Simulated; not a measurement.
# BPt2: one candidate of a structure search, part 2 of 3

Where does this trial cell of BPt2 go when cell and atoms are let free?

DFT PBE, scalar-relativistic, plane waves, PAW. Earlier steps stand in the parts before.

### 3 Rough relaxation on the coarse mesh

input.yaml

```yaml
crystal:
  lattice:
    - [1.93235573, 1.1156461, 3.41765743]
    - [-1.93235573, 1.1156461, 3.41765743]
    - [0.0, -2.2312922, 3.41765743]
  atoms:
    - { symbol: B, position: [0.40061009, 0.40061009, 0.40061009] }
    - { symbol: Pt, position: [0.03236312, 0.03236312, 0.03236312] }
    - { symbol: Pt, position: [0.8011893, 0.8011893, 0.8011893] }
basis:
  ecutwfc: 420
kpoints:
  mp_grid: { grid: [6, 6, 6] }
hamiltonian:
  xc: pbe
scf:
  occupations: { method: gaussian, width: 0.1 }
  lower_state_search: "off"
output:
  forces: true
  stress: true
  eigenvalues: true
relax:
  adjacent_minimum: "off"
  f_tol: 0.04
  max_steps: 70
  cell: { stress_tol: 0.4 }
```

Run with:

```bash
dft run input.yaml --threads 1 --pin off --max-ram 2560MiB --backend cpu --events-out ev --progress --plain --runs-dir out
```

Output:

```text
Warning: RAYON_NUM_THREADS=1 ignored (pool sized by the plan → 1); use --threads N
Engine: dft, x86_64-unknown-linux-gnu
Pseudopotentials: kind: paw
Pseudopotential: B, paw, valence charge 3, recommended cutoff 420 eV (normal), B.paw
Pseudopotential: Pt, paw, valence charge 18, recommended cutoff 420 eV (normal), Pt.paw
Functional definition: PBE
  parameter kappa = 0.804
  parameter beta = 0.06672455060314922
  exchange = pbe_x(kappa = kappa, mu = beta*pi^2/3)
  correlation = pbe_c(beta = beta)
Crystal: 3 atoms, lattice volume = 44.207 Å³
Basis set: ecut = 420 eV, 881 PW (Γ), exchange–correlation on 60×60×60 points (8 copies of the dense FFT grid, shifted against one another)
Bands: 24, of which v1, the nominal top of the filled ones, is band 20 counted from 1 (19 counted from 0)
Symmetry: 6 space group operations
Space group: R3m (ITA 160), of the structure as read, at distance tolerance 3.5e-5 Å
k-points: 32 of 216 (time reversal used)
Non-local potential: B, projectors of the file, l = 0: 2, l = 1: 2, l = 2: 1
Non-local potential: Pt, projectors of the file, l = 0: 3, l = 1: 2, l = 2: 2, l = 3: 1
PAW form: soft (Blöchl's): semilocal exchange-correlation on the pseudo side does not see the compensation charge
PAW one-centre angular grid: B, 110 points (default); XC on 64 Gauss nodes
PAW one-centre angular grid: Pt, 590 points (default); XC on 64 Gauss nodes
Initial density: superposition of atomic densities (neutral atoms: chi_scale 0, normalization atom), corrected by the library's trained network
Initial wavefunctions: pseudopotential atomic-orbital guess
Functional: x = pbe(κ = 0.804, μ = 0.2195149727645171), c = pbe(β = 0.06672455060314922)
SCF iter   1: F=—  HF=-25199.827928 eV  |F-HF|=—  |Δ(HF+E_count)|=         —  Δρ=7.62e-3  dr2=1.01e-2  ethr=1.77e-3  ⟨swp⟩=5.8  Hψ=3167  notcnv=0
preconditioner: auto → none  [insulator: Δε(μ)=0.233 eV  Ē_g=8.362 eV  σ=0.100 eV  W_gap=0.89  n_scr=14 (ndim 8)  ℏωp=26.8 eV  f_vac=0.007  D(μ)=0.38/eV (n_scr^D=0)  ε∞_Penn≈11.3]
SCF iter   2: F=—  HF=-25199.829390 eV  |F-HF|=—  |Δ(HF+E_count)|=   1.46e-3  Δρ=3.29e-3  dr2=1.37e-3  ethr=2.60e-5  ⟨swp⟩=2.0  Hψ=1216  notcnv=0
SCF iter   3: F=—  HF=-25199.830243 eV  |F-HF|=—  |Δ(HF+E_count)|=   8.53e-4  Δρ=6.53e-4  dr2=9.50e-5  ethr=3.52e-6  ⟨swp⟩=2.1  Hψ=1146  notcnv=0
SCF iter   4: F=—  HF=-25199.830290 eV  |F-HF|=—  |Δ(HF+E_count)|=   4.63e-5  Δρ=1.75e-4  dr2=7.61e-6  ethr=2.44e-7  ⟨swp⟩=2.0  Hψ=1118  notcnv=0
SCF iter   5: F=—  HF=-25199.830295 eV  |F-HF|=—  |Δ(HF+E_count)|=   5.33e-6  Δρ=3.32e-5  dr2=2.76e-7  ethr=1.95e-8  ⟨swp⟩=2.0  Hψ=1120  notcnv=0
SCF iter   6: F=-25199.830295 eV  HF=-25199.830295 eV  |F-HF|=1.99e-8  |Δ(HF+E_count)|=   2.95e-7  Δρ=6.71e-6  dr2=6.83e-9  ethr=2.56e-10  ⟨swp⟩=6.8  Hψ=3126  notcnv=0
SCF 1 converged in 6 iterations: F = -25199.830295 eV  dr2 = 6.83e-9
relax step   1: F+E_penalty+E_count = -25199.83029517 eV  Δ(F+E_penalty+E_count) = +0.000e0 eV  max|allowed force component| = 3.838e-1 eV/Å  Δτ_max = 0.0000 Å  P = +23.942 GPa  Ω = 44.207 Å³  (6 SCF iters, dr2 threshold 1.00e-7 eV, accepted)
Crystal: 3 atoms, lattice volume = 47.417 Å³
Basis set: ecut = 420 eV, 929 PW (Γ), exchange–correlation on 60×60×60 points (8 copies of the dense FFT grid, shifted against one another)
Initial density: handed on by an earlier stage of this run
Initial wavefunctions: those handed on with the density
iter 1 solved again at ethr=2.34e-4 eV; its pass at ethr=3.10e-3 eV (dr2=9.11e-2 eV) is discarded
SCF iter   1: F=—  HF=-25200.313404 eV  |F-HF|=—  |Δ(HF+E_count)|=         —  Δρ=1.14e-2  dr2=9.04e-2  ethr=2.34e-4  ⟨swp⟩=1.0  Hψ=3901  notcnv=0
preconditioner: auto → LDOS  [insulator: Δε(μ)=0.100 eV  Ē_g=7.923 eV  σ=0.100 eV  W_gap=0.52  n_scr=14 (ndim 8)  ℏωp=25.9 eV  f_vac=0.014  D(μ)=1.11/eV (n_scr^D=8)  ε∞_Penn≈11.7  β→1.0]
SCF iter   2: F=—  HF=-25200.309006 eV  |F-HF|=—  |Δ(HF+E_count)|=   4.40e-3  Δρ=9.44e-3  dr2=6.71e-2  ethr=2.32e-4  ⟨swp⟩=2.0  Hψ=1275  notcnv=0
preconditioner: auto → none  [insulator: Δε(μ)=0.221 eV  Ē_g=7.812 eV  σ=0.100 eV  W_gap=0.88  n_scr=14 (ndim 8)  ℏωp=25.9 eV  f_vac=0.011  D(μ)=0.75/eV (n_scr^D=0)  ε∞_Penn≈12.0  β→0.5]
SCF iter   3: F=—  HF=-25200.295505 eV  |F-HF|=—  |Δ(HF+E_count)|=   1.35e-2  Δρ=1.41e-3  dr2=8.79e-4  ethr=1.72e-4  ⟨swp⟩=2.1  Hψ=1170  notcnv=0
SCF iter   4: F=—  HF=-25200.295506 eV  |F-HF|=—  |Δ(HF+E_count)|=   4.94e-7  Δρ=6.68e-4  dr2=2.70e-4  ethr=2.25e-6  ⟨swp⟩=2.1  Hψ=1141  notcnv=0
SCF iter   5: F=—  HF=-25200.295496 eV  |F-HF|=—  |Δ(HF+E_count)|=   9.99e-6  Δρ=4.67e-4  dr2=1.46e-4  ethr=6.93e-7  ⟨swp⟩=2.0  Hψ=1100  notcnv=0
SCF iter   6: F=—  HF=-25200.295483 eV  |F-HF|=—  |Δ(HF+E_count)|=   1.26e-5  Δρ=2.04e-4  dr2=2.50e-5  ethr=3.75e-7  ⟨swp⟩=1.0  Hψ=762  notcnv=0
SCF iter   7: F=—  HF=-25200.295482 eV  |F-HF|=—  |Δ(HF+E_count)|=   1.03e-6  Δρ=5.07e-5  dr2=1.30e-6  ethr=6.42e-8  ⟨swp⟩=1.7  Hψ=917  notcnv=0
SCF iter   8: F=-25200.295482 eV  HF=-25200.295482 eV  |F-HF|=2.22e-9  |Δ(HF+E_count)|=   1.57e-7  Δρ=8.58e-6  dr2=2.44e-8  ethr=7.69e-10  ⟨swp⟩=5.8  Hψ=3069  notcnv=0
SCF 2 converged in 8 iterations: F = -25200.295482 eV  dr2 = 2.44e-8
relax step   2: F+E_penalty+E_count = -25200.29548217 eV  Δ(F+E_penalty+E_count) = -4.652e-1 eV  max|allowed force component| = 4.541e-1 eV/Å  Δτ_max = 0.0234 Å  P = +6.661 GPa  Ω = 47.417 Å³  energy of the carried Pulay correction = -2.146e-3 eV  (8 SCF iters, dr2 threshold 3.00e-7 eV, accepted)
Crystal: 3 atoms, lattice volume = 48.552 Å³
Basis set: ecut = 420 eV, 955 PW (Γ), exchange–correlation on 60×60×60 points (8 copies of the dense FFT grid, shifted against one another)
iter 1 solved again at ethr=6.00e-5 eV; its pass at ethr=3.10e-3 eV (dr2=2.34e-2 eV) is discarded
SCF iter   1: F=—  HF=-25200.565096 eV  |F-HF|=—  |Δ(HF+E_count)|=         —  Δρ=8.65e-3  dr2=2.39e-2  ethr=6.00e-5  ⟨swp⟩=1.3  Hψ=4202  notcnv=0
preconditioner: auto → LDOS  [metal: Δε(μ)=0.097 eV  Ē_g=7.768 eV  σ=0.100 eV  W_gap=0.43  n_scr=14 (ndim 8)  ℏωp=25.6 eV  f_vac=0.023  D(μ)=1.51/eV (n_scr^D=14)  β→1.0]
SCF iter   2: F=—  HF=-25200.566973 eV  |F-HF|=—  |Δ(HF+E_count)|=   1.88e-3  Δρ=5.33e-3  dr2=2.23e-2  ethr=6.00e-5  ⟨swp⟩=2.2  Hψ=1378  notcnv=0
SCF iter   3: F=—  HF=-25200.560767 eV  |F-HF|=—  |Δ(HF+E_count)|=   6.21e-3  Δρ=1.06e-3  dr2=6.27e-4  ethr=5.71e-5  ⟨swp⟩=2.0  Hψ=1122  notcnv=0
SCF iter   4: F=—  HF=-25200.560636 eV  |F-HF|=—  |Δ(HF+E_count)|=   1.31e-4  Δρ=2.01e-4  dr2=1.47e-5  ethr=1.61e-6  ⟨swp⟩=2.0  Hψ=1156  notcnv=0
SCF iter   5: F=—  HF=-25200.560632 eV  |F-HF|=—  |Δ(HF+E_count)|=   3.80e-6  Δρ=4.44e-5  dr2=6.19e-7  ethr=3.76e-8  ⟨swp⟩=2.0  Hψ=1132  notcnv=0
SCF iter   6: F=-25200.560633 eV  HF=-25200.560633 eV  |F-HF|=2.71e-8  |Δ(HF+E_count)|=   5.98e-7  Δρ=1.31e-5  dr2=6.61e-8  ethr=7.69e-10  ⟨swp⟩=5.4  Hψ=3197  notcnv=0
SCF 3 converged in 6 iterations: F = -25200.560633 eV  dr2 = 6.61e-8
relax step   3: F+E_penalty+E_count = -25200.56063281 eV  Δ(F+E_penalty+E_count) = -2.652e-1 eV  max|allowed force component| = 2.049e-1 eV/Å  Δτ_max = 0.0524 Å  P = +1.369 GPa  Ω = 48.552 Å³  energy of the carried Pulay correction = -2.869e-3 eV  (6 SCF iters, dr2 threshold 3.00e-7 eV, accepted)
[... from here on, the SCF cycles and remarks between the steps are left out ...]
relax step   4: F+E_penalty+E_count = -25200.79873823 eV  Δ(F+E_penalty+E_count) = -2.381e-1 eV  max|allowed force component| = 4.446e-1 eV/Å  Δτ_max = 0.0427 Å  P = +1.525 GPa  Ω = 48.170 Å³  energy of the carried Pulay correction = -2.628e-3 eV  (6 SCF iters, dr2 threshold 3.00e-7 eV, accepted)
relax step   5: F+E_penalty+E_count = -25201.00531378 eV  Δ(F+E_penalty+E_count) = -2.066e-1 eV  max|allowed force component| = 3.759e-1 eV/Å  Δτ_max = 0.0501 Å  P = +1.359 GPa  Ω = 47.299 Å³  energy of the carried Pulay correction = -2.070e-3 eV  (6 SCF iters, dr2 threshold 3.00e-7 eV, accepted)
relax step   6: F+E_penalty+E_count = -25201.19201041 eV  Δ(F+E_penalty+E_count) = -1.867e-1 eV  max|allowed force component| = 4.574e-1 eV/Å  Δτ_max = 0.0482 Å  P = +0.844 GPa  Ω = 45.964 Å³  energy of the carried Pulay correction = -1.193e-3 eV  (6 SCF iters, dr2 threshold 3.00e-7 eV, accepted)
relax step   7: F+E_penalty+E_count = -25201.29560618 eV  Δ(F+E_penalty+E_count) = -1.036e-1 eV  max|allowed force component| = 2.396e-1 eV/Å  Δτ_max = 0.0562 Å  P = +0.403 GPa  Ω = 44.078 Å³  energy of the carried Pulay correction = +8.973e-5 eV  (7 SCF iters, dr2 threshold 3.00e-7 eV, accepted)
relax step   8: F+E_penalty+E_count = -25201.30307033 eV  Δ(F+E_penalty+E_count) = -7.464e-3 eV  max|allowed force component| = 1.343e-1 eV/Å  Δτ_max = 0.0065 Å  P = +0.049 GPa  Ω = 43.500 Å³  energy of the carried Pulay correction = +4.940e-4 eV  (6 SCF iters, dr2 threshold 3.00e-7 eV, accepted)
relax step   9: F+E_penalty+E_count = -25201.30312368 eV  Δ(F+E_penalty+E_count) = -5.335e-5 eV  max|allowed force component| = 8.241e-2 eV/Å  Δτ_max = 0.0074 Å  P = -0.776 GPa  Ω = 43.692 Å³  energy of the carried Pulay correction = +3.590e-4 eV  (5 SCF iters, dr2 threshold 3.00e-7 eV, accepted)
relax step  10: F+E_penalty+E_count = -25201.30366943 eV  Δ(F+E_penalty+E_count) = -5.458e-4 eV  max|allowed force component| = 1.047e-3 eV/Å  Δτ_max = 0.0042 Å  P = +0.513 GPa  Ω = 43.488 Å³  energy of the carried Pulay correction = +5.026e-4 eV  (5 SCF iters, dr2 threshold 3.00e-7 eV, accepted)
relax step  11: F+E_penalty+E_count = -25201.30372369 eV  Δ(F+E_penalty+E_count) = -5.426e-5 eV  max|allowed force component| = 5.678e-3 eV/Å  Δτ_max = 0.0009 Å  P = -0.019 GPa  Ω = 43.603 Å³  energy of the carried Pulay correction = +4.213e-4 eV  (4 SCF iters, dr2 threshold 3.00e-7 eV, accepted)
relax step  12: F+E_penalty+E_count = -25201.60536224 eV  Δ(F+E_penalty+E_count) = -3.016e-1 eV  max|allowed force component| = 3.721e-2 eV/Å  Δτ_max = 0.0000 Å  P = +7.826 GPa  Ω = 43.603 Å³  stress off target by 2.24e1 GPa  SCF on the basis re-selected at this cell (its energy is not comparable with the rows above)  (6 SCF iters)
relax step  13: F+E_penalty+E_count = -25201.81437594 eV  Δ(F+E_penalty+E_count) = -2.090e-1 eV  max|allowed force component| = 1.493e-1 eV/Å  Δτ_max = 0.0256 Å  P = +6.466 GPa  Ω = 42.859 Å³  energy of the carried Pulay correction = +5.336e-4 eV  (6 SCF iters, dr2 threshold 3.00e-7 eV, accepted)
relax step  14: F+E_penalty+E_count = -25201.96030206 eV  Δ(F+E_penalty+E_count) = -1.459e-1 eV  max|allowed force component| = 5.954e-2 eV/Å  Δτ_max = 0.0142 Å  P = +3.280 GPa  Ω = 42.769 Å³  energy of the carried Pulay correction = +5.976e-4 eV  (6 SCF iters, dr2 threshold 3.00e-7 eV, accepted)
relax step  15: F+E_penalty+E_count = -25202.03803019 eV  Δ(F+E_penalty+E_count) = -7.773e-2 eV  max|allowed force component| = 7.088e-2 eV/Å  Δτ_max = 0.0191 Å  P = +1.918 GPa  Ω = 42.330 Å³  energy of the carried Pulay correction = +9.171e-4 eV  (6 SCF iters, dr2 threshold 3.00e-7 eV, accepted)
relax step  16: F+E_penalty+E_count = -25202.05567049 eV  Δ(F+E_penalty+E_count) = -1.764e-2 eV  max|allowed force component| = 2.039e-2 eV/Å  Δτ_max = 0.0075 Å  P = +0.118 GPa  Ω = 42.319 Å³  energy of the carried Pulay correction = +9.237e-4 eV  (6 SCF iters, dr2 threshold 3.00e-7 eV, accepted)
relax step  17: F+E_penalty+E_count = -25202.05881892 eV  Δ(F+E_penalty+E_count) = -3.148e-3 eV  max|allowed force component| = 7.224e-2 eV/Å  Δτ_max = 0.0048 Å  P = +0.171 GPa  Ω = 42.129 Å³  energy of the carried Pulay correction = +1.064e-3 eV  (6 SCF iters, dr2 threshold 3.00e-7 eV, accepted)
relax step  18: F+E_penalty+E_count = -25202.06263946 eV  Δ(F+E_penalty+E_count) = -3.821e-3 eV  max|allowed force component| = 3.280e-2 eV/Å  Δτ_max = 0.0070 Å  P = +0.308 GPa  Ω = 41.868 Å³  energy of the carried Pulay correction = +1.256e-3 eV  (6 SCF iters, dr2 threshold 3.00e-7 eV, accepted)
relax step  19: F+E_penalty+E_count = -25202.06141553 eV  Δ(F+E_penalty+E_count) = +1.224e-3 eV  max|allowed force component| = 3.584e-2 eV/Å  Δτ_max = 0.0071 Å  P = -0.334 GPa  Ω = 41.724 Å³  energy of the carried Pulay correction = +1.362e-3 eV  (6 SCF iters, dr2 threshold 3.00e-7 eV, rejected (line search))
relax step  20: F+E_penalty+E_count = -25202.06281174 eV  Δ(F+E_penalty+E_count) = -1.723e-4 eV  max|allowed force component| = 5.567e-2 eV/Å  Δτ_max = 0.0038 Å  P = -0.626 GPa  Ω = 41.920 Å³  energy of the carried Pulay correction = +1.218e-3 eV  (6 SCF iters, accepted)
relax step  21: F+E_penalty+E_count = -25202.06316392 eV  Δ(F+E_penalty+E_count) = -3.522e-4 eV  max|allowed force component| = 2.483e-3 eV/Å  Δτ_max = 0.0015 Å  P = -0.007 GPa  Ω = 41.848 Å³  energy of the carried Pulay correction = +1.271e-3 eV  (6 SCF iters, dr2 threshold 3.00e-7 eV, accepted)
relax step  22: F+E_penalty+E_count = -25202.07421288 eV  Δ(F+E_penalty+E_count) = -1.105e-2 eV  max|allowed force component| = 1.194e-2 eV/Å  Δτ_max = 0.0000 Å  P = +0.478 GPa  Ω = 41.848 Å³  stress off target by 1.53e0 GPa  SCF on the basis re-selected at this cell (its energy is not comparable with the rows above)  (6 SCF iters)
relax step  23: F+E_penalty+E_count = -25202.07596683 eV  Δ(F+E_penalty+E_count) = -1.754e-3 eV  max|allowed force component| = 4.171e-2 eV/Å  Δτ_max = 0.0014 Å  P = +0.201 GPa  Ω = 41.818 Å³  energy of the carried Pulay correction = +1.420e-5 eV  (6 SCF iters, dr2 threshold 3.00e-7 eV, accepted)
relax step  24: F+E_penalty+E_count = -25202.07609924 eV  Δ(F+E_penalty+E_count) = -1.324e-4 eV  max|allowed force component| = 6.616e-3 eV/Å  Δτ_max = 0.0015 Å  P = +0.024 GPa  Ω = 41.815 Å³  energy of the carried Pulay correction = +1.603e-5 eV  (6 SCF iters, dr2 threshold 1.09e-7 eV, accepted)
iter 1 solved again at ethr=7.29e-8 eV; its pass at ethr=3.10e-3 eV (dr2=2.84e-5 eV) is discarded
SCF iter   1: F=—  HF=-25202.076103 eV  |F-HF|=—  |Δ(HF+E_count)|=         —  Δρ=3.96e-5  dr2=4.98e-8  ethr=7.29e-8  ⟨swp⟩=3.7  Hψ=5055  notcnv=0
preconditioner: auto → none  [insulator: Δε(μ)=0.196 eV  Ē_g=8.358 eV  σ=0.100 eV  W_gap=0.54  n_scr=16 (ndim 8)  ℏωp=27.5 eV  f_vac=0.000  D(μ)=1.33/eV (n_scr^D=4)  ε∞_Penn≈11.9]
SCF iter   2: F=—  HF=-25202.076102 eV  |F-HF|=—  |Δ(HF+E_count)|=   1.26e-6  Δρ=1.91e-5  dr2=1.03e-8  ethr=1.28e-10  ⟨swp⟩=2.2  Hψ=1341  notcnv=0
SCF iter   3: F=—  HF=-25202.076103 eV  |F-HF|=—  |Δ(HF+E_count)|=   4.38e-7  Δρ=3.39e-6  dr2=6.55e-9  ethr=2.64e-11  ⟨swp⟩=2.0  Hψ=1140  notcnv=0
iter 4 did not close the SCF: its close was put off for the readings that it lacked (scf_convergence_deferred on its scf_iter line)
SCF iter   4: F=-25202.076103 eV  HF=-25202.076103 eV  |F-HF|=2.77e-9  |Δ(HF+E_count)|=   5.98e-9  Δρ=1.62e-6  dr2=1.56e-10  ethr=1.68e-11  ⟨swp⟩=2.0  Hψ=1088  notcnv=0
iter 5 did not close the SCF: its close was put off for the readings that it lacked (scf_convergence_deferred on its scf_iter line)
SCF iter   5: F=-25202.076103 eV  HF=-25202.076103 eV  |F-HF|=2.91e-11  |Δ(HF+E_count)|=   2.79e-9  Δρ=1.96e-7  dr2=5.76e-12  ethr=1.00e-12  ⟨swp⟩=2.0  Hψ=1083  notcnv=0
SCF iter   6: F=-25202.076103 eV  HF=-25202.076103 eV  |F-HF|=3.64e-12  |Δ(HF+E_count)|=  2.55e-11  Δρ=2.58e-8  dr2=2.93e-13  ethr=1.00e-12  ⟨swp⟩=1.2  Hψ=1687  notcnv=0
SCF 25 converged in 6 iterations: F = -25202.076103 eV  dr2 = 2.93e-13
relax step  25: F+E_penalty+E_count = -25202.07610263 eV  Δ(F+E_penalty+E_count) = -3.392e-6 eV  max|allowed force component| = 6.676e-3 eV/Å  Δτ_max = 0.0000 Å  P = +0.022 GPa  Ω = 41.815 Å³  stress off target by 1.32e-1 GPa  SCF on the basis re-selected at this cell (its energy is not comparable with the rows above)  (6 SCF iters)
basis re-selected at this cell: Δ(F+E_penalty+E_count) = -3.392e-6 eV, ΔP = -0.002 GPa vs the last step (what re-selecting the basis moved, of the pressure what is left beyond the Pulay correction that the steps carried, after the strain that the cell walked since its last selection, with what the two solves' SCF thresholds leave and, on support functions, any second-order correction that the steps lacked; it is no measure of the basis error at this ecutwfc). This SCF's stress stands 1.32e-1 GPa from its target on what of the cell is left free (relax.cell.stress_tol is 4.00e-1 GPa) and its largest allowed force component is 6.68e-3 eV/Å (relax.f_tol is 4.00e-2 eV/Å): within both
SCF converged after 6 iterations
Free energy (F): -25202.076103 eV
Harris-Foulkes:  -25202.076103 eV  (|F-HF|=3.64e-12)
Internal energy: -25202.069464 eV  (E = F + TS)
E sigma→0 (E₀):  -25202.072783 eV
Entropy (-TS):   -0.006639 eV (-2.213 meV/atom)
Fermi energy:    18.394482 eV
--- Per-component energies (eV) ---
  E_band       = -411.312080
  E_kinetic    = 1323.233326
  E_local      = -3697.605123  (includes V_loc(G=0)·N_el)
  E_nonlocal   = 412.154442
  E_hartree    = 1387.241007
  E_xc         = -555.074538
  E_vxc        = -642.972784  (∫ρ·V_xc dr)
  E_paw        = -18987.170146  (= ΣΔE_a)
  E_vpaw       = -580.604347  (= ΣTr[D̂ρ^β])
  E_aug_tail   = 0.000386  (compensation charges beyond the density's cutoff)
  E_ewald      = -5084.848816
  E_smearing   = -0.006639  (= −TS)
  E_closure    = 0.000000  (closes the sum)
  Σ components = -25202.076103   (vs F -25202.076103, Δ=0.00e0)
--- Forces (eV/Å), atoms counted from 1 ---
  atom   1  B     -0.00000000     0.00000000    -0.00060513
  atom   2  Pt     0.00000000     0.00000000    -0.00607051
  atom   3  Pt    -0.00000000    -0.00000000     0.00667562
  max |Σ_I F_I| component: 1.56e-8 eV/Å
--- Stress (GPa, compression-positive) ---
       -0.033011       0.000000      -0.000000
        0.000000      -0.033011      -0.000000
       -0.000000      -0.000000       0.131537
  P = ⅓ Tr σ = 0.0218 GPa (0.218 kbar)
--- Band table (eV; the first three rows and the last of 32) ---
  k-point 0: bands = ["-80.2642", "-80.2529", "-34.6777", "-34.4371", "-34.4371", "-34.4363", "-34.4334", "-34.4334", "6.4758", "10.6773", "13.3652", "13.4212", "13.4212", "14.6477", "14.6477", "15.2790", "15.9595", "15.9595", "15.9771", "15.9771", "19.3497", "24.2046", "24.2046", "25.8373"]
  k-point 1: bands = ["-80.2625", "-80.2517", "-34.6679", "-34.4774", "-34.4629", "-34.4460", "-34.4418", "-34.4366", "7.0365", "11.3065", "12.5657", "13.5826", "13.5985", "14.2678", "14.6148", "15.1364", "15.6442", "15.8479", "16.0584", "17.5316", "19.4410", "23.3847", "24.1839", "26.8253"]
  k-point 2: bands = ["-80.2590", "-80.2493", "-34.6481", "-34.5516", "-34.5239", "-34.4636", "-34.4589", "-34.4412", "8.3139", "11.1886", "12.3773", "13.1871", "13.6851", "14.4975", "14.8489", "15.7119", "16.0362", "16.3382", "16.6097", "19.0166", "19.4991", "21.6118", "23.7776", "26.4101"]
  k-point 31: bands = ["-80.2608", "-80.2563", "-34.5978", "-34.5177", "-34.4470", "-34.4470", "-34.4234", "-34.4234", "6.9091", "10.0211", "13.3947", "13.3947", "13.6530", "14.3485", "14.7832", "14.7832", "15.2364", "15.2364", "16.6399", "16.6399", "21.2789", "24.4575", "24.4575", "24.4783"]
--- Relaxed structure (22 steps of the walk, 21 accepted, 3 SCFs on fresh bases) ---
  F+E_penalty+E_count = -25202.07610263 eV   max|allowed force component| = 6.676e-3 eV/Å   (the final SCF, on the basis selected at the relaxed cell)
  cell:  # Å, volume = 41.8146 Å³
    - [1.5162878452533062, 0.8754291956259542, 5.250172379524244]
    - [-1.5162878452533062, 0.8754291956259542, 5.250172379524244]
    - [1.4368129332779744e-33, -1.750858391251908, 5.250172379524244]
  atoms:
    - { symbol: B, position: [0.4113906863251086, 0.4113906863251086, 0.41139068632510867] }
    - { symbol: Pt, position: [-0.0028103501207346394, -0.0028103501207346394, -0.002810350120734631] }
    - { symbol: Pt, position: [0.8255821737956263, 0.8255821737956263, 0.8255821737956264] }
```

Wall time 41 s (1 thread of Intel Xeon 6975P-C (Granite Rapids), shared host); peak memory 0.4 GiB.

Step by step:

```csv
step,E - E(step 1) (eV/cell),largest force component (eV/Å),pressure (GPa),volume (Å³)
1,0.0000,0.3838,23.94,44.21
2,-0.4652,0.4541,6.66,47.42
3,-0.7303,0.2049,1.37,48.55
4,-0.9684,0.4446,1.53,48.17
5,-1.1750,0.3759,1.36,47.30
6,-1.3617,0.4574,0.84,45.96
7,-1.4653,0.2396,0.40,44.08
8,-1.4728,0.1343,0.05,43.50
9,-1.4728,0.0824,-0.78,43.69
10,-1.4734,0.0010,0.51,43.49
11,-1.4734,0.0057,-0.02,43.60
12,-1.7751,0.0372,7.83,43.60
13,-1.9841,0.1493,6.47,42.86
14,-2.1300,0.0595,3.28,42.77
15,-2.2077,0.0709,1.92,42.33
16,-2.2254,0.0204,0.12,42.32
17,-2.2285,0.0722,0.17,42.13
18,-2.2323,0.0328,0.31,41.87
19,-2.2311,0.0358,-0.33,41.72
20,-2.2325,0.0557,-0.63,41.92
21,-2.2329,0.0025,-0.01,41.85
22,-2.2439,0.0119,0.48,41.85
23,-2.2457,0.0417,0.20,41.82
24,-2.2458,0.0066,0.02,41.81
25,-2.2458,0.0067,0.02,41.81
```

Step 1 is the start. Steps 12, 22, 25 each repeat the geometry before them on a plane-wave basis chosen anew, so the energy can jump there without any move. Step 19 was tried and not accepted.

Lengths and angles in the start's conventional setting:

|  | before | after | change |
| --- | --- | --- | --- |
| a (Å) | 3.865 | 3.033 | -21.5 % |
| b (Å) | 3.865 | 3.033 | -21.5 % |
| c (Å) | 10.253 | 15.751 | +53.6 % |
| volume (Å³/atom) | 14.74 | 13.94 | -5.4 % |
| shortest distance (Å) | 2.260 | 2.165 | -4.2 % |
| space group (0.01 Å) | R3m | R-3m | changed |

[end of part 2 of 3]
